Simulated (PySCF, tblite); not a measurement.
# C₄H₁₄B₂P₂: geometry, infrared bands and NMR shifts

What infrared bands and NMR shifts should C₄H₁₄B₂P₂ (`C=C(C)[B@H-]1[PH2+][B@@H-](C)[PH2+]1`) show?

The runs use tblite 0.8.0 and PySCF 2.14.0, with density-fitted response routines of our own; the level of theory stands in each step. All values are computed, except where a source is named. Atoms count from 0, in the outputs and in this text.

## (1) Starting geometry

22 atoms, charge 0, multiplicity 1; geometry from: force field or distance geometry start.

Bonds of the start (Å): C0–C1 1.33, C1–C2 1.50, C1–B3 1.53, B3–P4 1.92, P4–B5 1.92, B5–C6 1.56, B5–P7 1.91, P7–B3 1.91, C0–H8 1.08, C0–H9 1.11, C2–H10 1.10, C2–H11 1.11, C2–H12 1.13, B3–H13 1.17, P4–H14 1.41, P4–H15 1.38, B5–H16 1.20, C6–H17 1.10, C6–H18 1.09, C6–H19 1.13, P7–H20 1.38, P7–H21 1.41.

## (2) Geometry optimisation with GFN2-xTB

Job settings and geometry (Å):

```
{"job": {"kind": "relax", "xc": "GFN2-xTB", "basis": "xTB"}, "charge": 0, "multiplicity": 1}
C     -2.339800     1.375800    -0.532200
C     -1.909300     0.338700     0.171800
C     -2.820100    -0.813400     0.483700
B     -0.456400     0.346500     0.665100
P      0.577300    -1.256900     0.428000
B      1.996700     0.029300     0.373700
C      3.253600    -0.313400    -0.478700
P      0.730500     0.994700    -0.684800
H     -1.679600     2.205100    -0.749400
H     -3.398100     1.374400    -0.882300
H     -2.968800    -1.423600    -0.424200
H     -2.443600    -1.388600     1.349300
H     -3.832300    -0.388300     0.750200
H     -0.198000     0.832400     1.700300
H      0.408900    -1.815700    -0.858700
H      0.591400    -2.131900     1.500600
H      2.151400     0.519200     1.461200
H      3.282400     0.311700    -1.389200
H      3.284800    -1.372700    -0.747200
H      4.205600    -0.070500     0.077300
H      0.944900     2.352900    -0.705800
H      0.608200     0.314000    -1.910300
```

The run is started by

```sh
> OMP_NUM_THREADS=1 python probes_run.py task.json out
```

One launch serves the whole session: the jobs run in the order shown.

The program printed:

```text
step      E/eV     max force
  0    -629.00635    2.344
  1    -629.25156    1.071
  2    -629.46753    1.139
  3    -629.69369    1.315
  4    -629.96406    1.051
  5    -630.08817    0.674
  6    -630.15140    0.461
  7    -630.17740    0.399
  8    -630.20281    0.320
  9    -630.22421    0.332
 10    -630.24331    0.355
 11    -630.26082    0.282
 12    -630.27546    0.293
 13    -630.28831    0.283
 14    -630.30155    0.303
 15    -630.31361    0.258
 16    -630.32234    0.213
 17    -630.32782    0.151
 18    -630.33224    0.153
 19    -630.33657    0.156
 20    -630.34050    0.170
 21    -630.34352    0.135
 22    -630.34574    0.137
 23    -630.34772    0.110
 24    -630.34978    0.111
 25    -630.35206    0.108
 26    -630.35488    0.165
 27    -630.35842    0.195
 28    -630.36215    0.160
 29    -630.36539    0.167
 30    -630.36822    0.127
 31    -630.37117    0.185
 32    -630.37448    0.197
 33    -630.37762    0.137
 34    -630.38004    0.104
 35    -630.38213    0.121
 36    -630.38461    0.177
 37    -630.38751    0.181
 38    -630.39038    0.154
 39    -630.39299    0.123
 40    -630.39566    0.124
 41    -630.39873    0.141
 42    -630.40194    0.143
 43    -630.40477    0.109
 44    -630.40710    0.098
 45    -630.40908    0.095
 46    -630.41073    0.116
 47    -630.41202    0.122
 48    -630.41318    0.098
 49    -630.41458    0.106
 50    -630.41627    0.105
 51    -630.41771    0.092
 52    -630.41898    0.098
 53    -630.42004    0.075
 54    -630.42132    0.082
 55    -630.42221    0.081
 56    -630.42333    0.084
 57    -630.42428    0.087
 58    -630.42574    0.125
 59    -630.42787    0.162
 60    -630.43066    0.161
 61    -630.43334    0.124
 62    -630.43548    0.110
 63    -630.43730    0.094
 64    -630.43901    0.114
 65    -630.44091    0.148
 66    -630.44273    0.135
 67    -630.44476    0.104
 68    -630.44564    0.086
 69    -630.44721    0.101
 70    -630.44810    0.092
 71    -630.44916    0.091
 72    -630.45028    0.101
 73    -630.45118    0.062
 74    -630.45168    0.062
 75    -630.45212    0.080
 76    -630.45279    0.079
 77    -630.45356    0.069
 78    -630.45444    0.067
 79    -630.45528    0.063
 80    -630.45639    0.110
 81    -630.45769    0.115
 82    -630.45979    0.123
 83    -630.46168    0.113
 84    -630.46311    0.075
 85    -630.46431    0.096
 86    -630.46558    0.089
 87    -630.46645    0.115
 88    -630.46734    0.075
 89    -630.46793    0.064
 90    -630.46848    0.065
 91    -630.46939    0.069
 92    -630.47036    0.075
 93    -630.47129    0.061
 94    -630.47204    0.051
 95    -630.47271    0.051
 96    -630.47336    0.053
 97    -630.47397    0.048
 98    -630.47438    0.088
 99    -630.47483    0.049
100    -630.47522    0.044
101    -630.47597    0.049
102    -630.47667    0.065
103    -630.47793    0.071
104    -630.47923    0.071
105    -630.48072    0.081
106    -630.48228    0.084
107    -630.48427    0.113
108    -630.48647    0.135
109    -630.48045    0.363
110    -630.48985    0.083
111    -630.49160    0.069
112    -630.49236    0.343
113    -630.49693    0.085
114    -630.49861    0.082
115    -630.49781    0.389
116    -630.50295    0.072
117    -630.50442    0.069
118    -630.50733    0.184
119    -630.50853    0.097
120    -630.51011    0.057
121    -630.51191    0.088
122    -630.51368    0.097
123    -630.51488    0.067
124    -630.51621    0.068
125    -630.51710    0.084
126    -630.51782    0.080
127    -630.51855    0.079
128    -630.51946    0.055
129    -630.52031    0.045
130    -630.52067    0.045
131    -630.52114    0.055
132    -630.52168    0.054
133    -630.52242    0.056
134    -630.52321    0.063
135    -630.52406    0.055
136    -630.52494    0.080
137    -630.52587    0.058
138    -630.52671    0.063
139    -630.52690    0.079
140    -630.52775    0.064
141    -630.52816    0.059
142    -630.52938    0.052
143    -630.52986    0.053
144    -630.53044    0.043
145    -630.53076    0.038
146    -630.53107    0.040
147    -630.53138    0.042
148    -630.53170    0.041
149    -630.53200    0.041
150    -630.53230    0.036
151    -630.53258    0.034
152    -630.53288    0.035
153    -630.53319    0.038
154    -630.53346    0.031
155    -630.53366    0.026
156    -630.53380    0.031
157    -630.53393    0.038
158    -630.53409    0.037
159    -630.53431    0.029
160    -630.53449    0.024
161    -630.53465    0.029
162    -630.53479    0.029
163    -630.53492    0.026
164    -630.53503    0.024
165    -630.53514    0.026
166    -630.53523    0.020
167    -630.53530    0.012
168    -630.53534    0.012
169    -630.53538    0.013
170    -630.53541    0.012
171    -630.53544    0.012
172    -630.53547    0.012
173    -630.53549    0.010
```

Relaxation path: (not every step is listed)

| step | energy from step 0 (eV) | largest force (eV/Å) |
| --- | --- | --- |
| 0 | 0.0000 | 2.3436 |
| 1 | -0.2452 | 1.0708 |
| 2 | -0.4612 | 1.1392 |
| 3 | -0.6873 | 1.3155 |
| 4 | -0.9577 | 1.0509 |
| 5 | -1.0818 | 0.6744 |
| 6 | -1.1450 | 0.4612 |
| 7 | -1.1711 | 0.3993 |
| 8 | -1.1965 | 0.3204 |
| 24 | -1.3434 | 0.1107 |
| 40 | -1.3893 | 0.1236 |
| 56 | -1.4170 | 0.0840 |
| 72 | -1.4439 | 0.1007 |
| 88 | -1.4610 | 0.0746 |
| 104 | -1.4729 | 0.0715 |
| 120 | -1.5038 | 0.0571 |
| 136 | -1.5186 | 0.0804 |
| 152 | -1.5265 | 0.0347 |
| 168 | -1.5290 | 0.0122 |
| 169 | -1.5290 | 0.0127 |
| 170 | -1.5291 | 0.0122 |
| 171 | -1.5291 | 0.0117 |
| 172 | -1.5291 | 0.0117 |
| 173 | -1.5291 | 0.0102 |

Close pairs (by a distance rule), those that changed most:

| bond | before (Å) | after (Å) | change (Å) |
| --- | --- | --- | --- |
| C1–B3 | 1.534 | 1.595 | +0.060 |
| B5–C6 | 1.557 | 1.615 | +0.058 |
| B5–P7 | 1.912 | 1.969 | +0.057 |
| P4–B5 | 1.916 | 1.968 | +0.052 |
| B3–P7 | 1.911 | 1.957 | +0.047 |
| B3–P4 | 1.922 | 1.966 | +0.044 |
| C2–H12 | 1.130 | 1.088 | -0.042 |
| C6–H19 | 1.129 | 1.089 | -0.040 |

The end geometry stands in the next job.

## (3) Vibrational analysis with GFN2-xTB

Job settings and geometry (Å):

```
{"job": {"kind": "ir", "xc": "GFN2-xTB", "basis": "xTB"}, "charge": 0, "multiplicity": 1}
C     -2.379244     1.195054    -0.863348
C     -1.971599     0.346207     0.070769
C     -2.874424    -0.768883     0.523881
B     -0.548826     0.424085     0.786869
P      0.591653    -1.165868     0.591685
B      2.186032    -0.033292     0.369049
C      3.227019    -0.487699    -0.778538
P      0.899273     1.372072    -0.127174
H     -1.755100     2.010915    -1.199435
H     -3.354712     1.132956    -1.323003
H     -2.375781    -1.731165     0.391044
H     -3.093663    -0.659875     1.585299
H     -3.811741    -0.779730    -0.028583
H     -0.557525     0.738563     1.936019
H      0.302472    -1.865795    -0.573528
H      0.534033    -2.263465     1.447961
H      2.642510     0.210454     1.439977
H      2.736766    -0.683384    -1.733255
H      3.759037    -1.396672    -0.501205
H      3.982675     0.275203    -0.959166
H      1.140035     2.732543     0.043936
H      0.710700     1.417160    -1.500888
```

The program printed:

```text
mode    cm-1     km/mol
  1      48.0      0.18
  2      52.2      1.14
  3     112.3      0.78
  4     133.7      0.75
  5     163.9      1.05
  6     165.0      1.56
  7     195.7      0.66
  8     213.2      0.79
  9     256.8      0.18
 10     297.7      1.31
 11     326.5      1.40
 12     390.1      1.09
 13     433.4      1.11
 14     476.4      1.23
 15     478.3      0.78
 16     491.0      5.92
 17     564.1      5.33
 18     599.1      0.95
 19     616.2      3.48
 20     633.1      1.10
 21     687.1      5.01
 22     701.1     70.80
 23     748.6      3.45
 24     831.1     11.66
 25     838.2      1.66
 26     882.5      1.92
 27     896.5     19.18
 28     910.5     65.85
 29     947.2    100.27
 30     957.1      6.04
 31     962.3      8.47
 32     983.2     14.97
 33    1018.4     10.17
 34    1043.3      0.67
 35    1058.0     75.94
 36    1085.0    157.30
 37    1111.7     15.69
 38    1220.8      2.01
 39    1395.6      2.09
 40    1404.6      5.35
 41    1424.7      1.70
 42    1479.9      4.48
 43    1488.6      1.59
 44    1515.1      0.05
 45    1518.7      2.12
 46    1693.8      4.69
 47    2259.6    330.89
 48    2271.1    144.53
 49    2300.8    117.23
 50    2320.0    246.72
 51    2437.3     83.08
 52    2463.4    132.15
 53    2970.9     46.61
 54    2987.4     49.25
 55    3010.5     28.27
 56    3010.8     46.62
 57    3023.3     46.59
 58    3025.0     25.43
 59    3054.5     37.05
 60    3072.9    101.04
```

The strongest bands and the atoms that carry them (share of the mass-weighted mode):

| cm⁻¹ | km/mol | atoms |
| --- | --- | --- |
| 947 | 100.3 | H16 46 %, B5 17 %, H18 11 %, H19 11 % |
| 1085 | 157.3 | H21 27 %, H20 24 %, H14 24 %, H15 21 % |
| 2260 | 330.9 | H15 88 % |
| 2271 | 144.5 | H20 89 % |
| 2301 | 117.2 | H14 87 % |
| 2320 | 246.7 | H21 89 % |
| 2463 | 132.2 | H16 92 % |
| 3073 | 101.0 | H9 70 %, H8 21 % |

## (4) NMR shieldings: PBE0/pcSseg-1

Settings changed since step 3:

```diff
@@ -1,2 +1,2 @@
-{"job": {"kind": "ir", "xc": "GFN2-xTB", "basis": "xTB"}, "charge": 0, "multiplicity": 1}
+{"job": {"kind": "nmr", "xc": "PBE0", "basis": "pcSseg-1"}, "charge": 0, "multiplicity": 1}
 C     -2.379244     1.195054    -0.863348
```

With the program's defaults for keys left out, this is: GIAO PBE0/pcSseg-1 NMR shielding, non-relativistic, gas phase.

The program printed:

```text
coarse grid: 18448 points
cycle   1  E = -892.5171028448  dE =  8.563e-01  |g| = 5.752e-01  |ddm| = 4.172e+00
cycle   2  E = -892.4802373863  dE =  3.687e-02  |g| = 6.765e-01  |ddm| = 1.583e+00
cycle   3  E = -892.6181509887  dE = -1.379e-01  |g| = 6.969e-02  |ddm| = 9.266e-01
cycle   4  E = -892.6188636061  dE = -7.126e-04  |g| = 4.582e-02  |ddm| = 1.016e-01
cycle   5  E = -892.6193833055  dE = -5.197e-04  |g| = 8.929e-03  |ddm| = 4.595e-02
cycle   6  E = -892.6194045444  dE = -2.124e-05  |g| = 2.439e-03  |ddm| = 1.440e-02
cycle   7  E = -892.6194063183  dE = -1.774e-06  |g| = 3.132e-04  |ddm| = 3.833e-03
final grid: 166312 points
cycle   8  E = -892.6665880285  dE = -5.132e-05  |g| = 9.678e-03  |ddm| = 3.998e-02
cycle   9  E = -892.6665781329  dE =  9.896e-06  |g| = 1.142e-02  |ddm| = 2.330e-02
cycle  10  E = -892.6666141074  dE = -3.597e-05  |g| = 1.260e-03  |ddm| = 1.308e-02
cycle  11  E = -892.6666144834  dE = -3.761e-07  |g| = 3.438e-04  |ddm| = 1.364e-03
cycle  12  E = -892.6666145127  dE = -2.925e-08  |g| = 9.098e-05  |ddm| = 4.241e-04
cycle  13  E = -892.6666145148  dE = -2.131e-09  |g| = 2.143e-05  |ddm| = 1.326e-04
cycle  14  E = -892.6666145150  dE = -1.321e-10  |g| = 5.439e-06  |ddm| = 3.886e-05
converged SCF energy = -892.6666145150

GIAO shielding tensors (ppm)
atom      isotropic    diamagn.    paramagn.     s11        s22        s33       span
  0 C       63.354     253.639    -190.285    -39.051     85.610    143.504    182.555
  1 C       26.153     258.801    -232.648    -97.198     -0.791    176.447    273.644
  2 C      158.830     246.752     -87.922    142.685    148.673    185.130     42.445
  3 B      127.596     189.974     -62.378     99.555    133.019    150.214     50.659
  4 P      456.892     970.498    -513.605    350.180    507.289    513.208    163.028
  5 B      131.184     193.648     -62.464    107.637    137.630    148.285     40.647
  6 C      181.326     245.433     -64.107    174.023    178.963    190.992     16.969
  7 P      459.179     970.862    -511.683    355.313    509.130    513.094    157.781
  8 H       26.837      33.837      -7.001     23.698     25.227     31.586      7.888
  9 H       26.299      30.661      -4.362     23.351     25.328     30.218      6.867
 10 H       29.935      30.952      -1.018     25.248     31.443     33.112      7.864
 11 H       29.833      28.328       1.506     25.836     28.315     35.349      9.512
 12 H       29.895      29.003       0.892     26.051     28.210     35.425      9.374
 13 H       28.238      30.906      -2.669     26.536     27.820     30.357      3.821
 14 H       28.747      33.628      -4.881     26.052     26.754     33.435      7.384
 15 H       27.541      31.571      -4.030     23.244     23.954     35.423     12.179
 16 H       28.641      30.538      -1.897     26.689     27.898     31.335      4.646
 17 H       31.745      30.268       1.477     27.498     31.486     36.250      8.752
 18 H       31.405      28.307       3.098     26.753     28.349     39.114     12.361
 19 H       31.387      28.175       3.212     26.788     28.209     39.165     12.376
 20 H       27.572      31.657      -4.086     23.242     23.747     35.726     12.484
 21 H       28.493      34.111      -5.618     26.026     26.242     33.212      7.187
```

Run time: 84 s. Hardware: 1 thread of Arm Neoverse N1, shared host; peak memory 1.1 GiB.

The references, computed at this level on geometries of the same kind, shield at (ppm): 1H TMS 31.72, 13C TMS 186.9, 31P H3PO4 318.4, 11B BF3·OEt2 100.1. Their shielding less the atom's gives the shift. The references are single molecules in the gas phase, so shifts against H2O, NH3, PH3, H3PO4 or CFCl3 are not on the usual liquid scales and can be off by tens of ppm. Atoms listed in one row are averaged.

| atoms | environment | σ (ppm) | δ (ppm) | δ scaled to CDCl3 |
| --- | --- | --- | --- | --- |
| C1 | fully substituted alkene carbon | 26.2 | 160.8 | 155.0 |
| C0 | terminal =CH2 carbon | 63.4 | 123.6 | 118.7 |
| C2 | allylic methyl carbon | 158.8 | 28.1 | 25.5 |
| C6 | methyl carbon bonded to B | 181.3 | 5.6 | 3.5 |
| H9 | hydrogen on a terminal =CH2 carbon | 26.30 | 5.42 | 5.21 |
| H8 | hydrogen on a terminal =CH2 carbon | 26.84 | 4.88 | 4.71 |
| H15, H20 | hydrogen on a phosphorus bonded to 2 B, in a 4-membered ring | 27.56 | 4.16 | – |
| H13 | hydrogen on a boron bonded to C, 2 P, in a 4-membered ring | 28.24 | 3.48 | – |
| H14, H21 | hydrogen on a phosphorus bonded to 2 B, in a 4-membered ring | 28.62 | 3.10 | – |
| H16 | hydrogen on a boron bonded to C, 2 P, in a 4-membered ring | 28.64 | 3.08 | – |
| H10, H11, H12 | hydrogen on an allylic methyl carbon | 29.89 | 1.83 | 1.83 |
| H17, H18, H19 | hydrogen on a methyl carbon bonded to B | 31.51 | 0.20 | 0.30 |
| B3 | boron bonded to C, 2 P, H, in a 4-membered ring | 127.6 | -27.5 | – |
| B5 | boron bonded to C, 2 P, H, in a 4-membered ring | 131.2 | -31.1 | – |
| P4, P7 | phosphorus bonded to 2 B, 2 H, in a 4-membered ring | 458.0 | -139.7 | – |

The scaled column applies a straight-line fit of computed shieldings to shifts measured in CDCl3 (root-mean-square error 0.16 ppm for H, 1.9 ppm for C).

The run also stored atomic charges by several schemes (e):

| atoms | Mulliken | IAO | Hirshfeld | ESP fit |
| --- | --- | --- | --- | --- |
| C0 | -0.13 | -0.34 | -0.13 | -0.64 |
| C1 | -0.45 | -0.06 | -0.06 | 0.22 |
| C2 | -0.19 | -0.41 | -0.12 | -0.43 |
| B3 | -0.04 | -0.43 | -0.06 | -0.06 |
| P4, P7 | -0.02 | 0.51 | 0.23 | 0.04 |
| B5 | -0.20 | -0.39 | -0.05 | 0.22 |
| C6 | -0.42 | -0.54 | -0.21 | -0.65 |

Mayer bond orders: C0–C1 1.98, C1–C2 1.06, C1–B3 0.91, B3–P4 0.79, P4–B5 0.80, B5–C6 1.05, B5–P7 0.80, P7–B3 0.82.

Ring of atoms B3, P4, B5, P7: NICS(0) -4.7, NICS(1) -3.3, NICS(1)zz 4.3 ppm (means of both faces).

## (5) Summary of results

| quantity | value |
| --- | --- |
| strongest single infrared mode (GFN2-xTB) | 2260 cm⁻¹, 331 km/mol |
| zero-point energy (GFN2-xTB) | 105.3 kcal/mol |
| 13C shifts against TMS (PBE0/pcSseg-1) | 160.8, 123.6, 28.1, 5.6 ppm |
| 1H shifts against TMS (PBE0/pcSseg-1, means over atoms taken as alike) | 5.42, 4.88, 4.16, 3.48, 3.10, 3.08, 1.83, 0.20 ppm |
| 11B shifts against BF3·OEt2 (PBE0/pcSseg-1) | -27.5, -31.1 ppm |
| 31P shifts against H3PO4 (PBE0/pcSseg-1, means over atoms taken as alike) | -139.7 ppm |

Over 173 steps the energy fell by 1.529 eV; of the close pairs, C1–B3 changed most, 1.534 to 1.595 Å. No mode is imaginary among the 60: a minimum at this level. The strongest single mode, at 2260 cm⁻¹, moves mainly H15. GFN2-xTB is a fitted tight-binding method: band positions and strengths are rough. Its intensities can rank the bands wrongly. The most deshielded carbon is C1 (fully substituted alkene carbon), at 160.8 ppm: an sp2 carbon of a C=C bond. At PBE0/pcSseg-1: Shielding is most anisotropic at C1 (span 274 ppm, paramagnetic term -233 ppm).
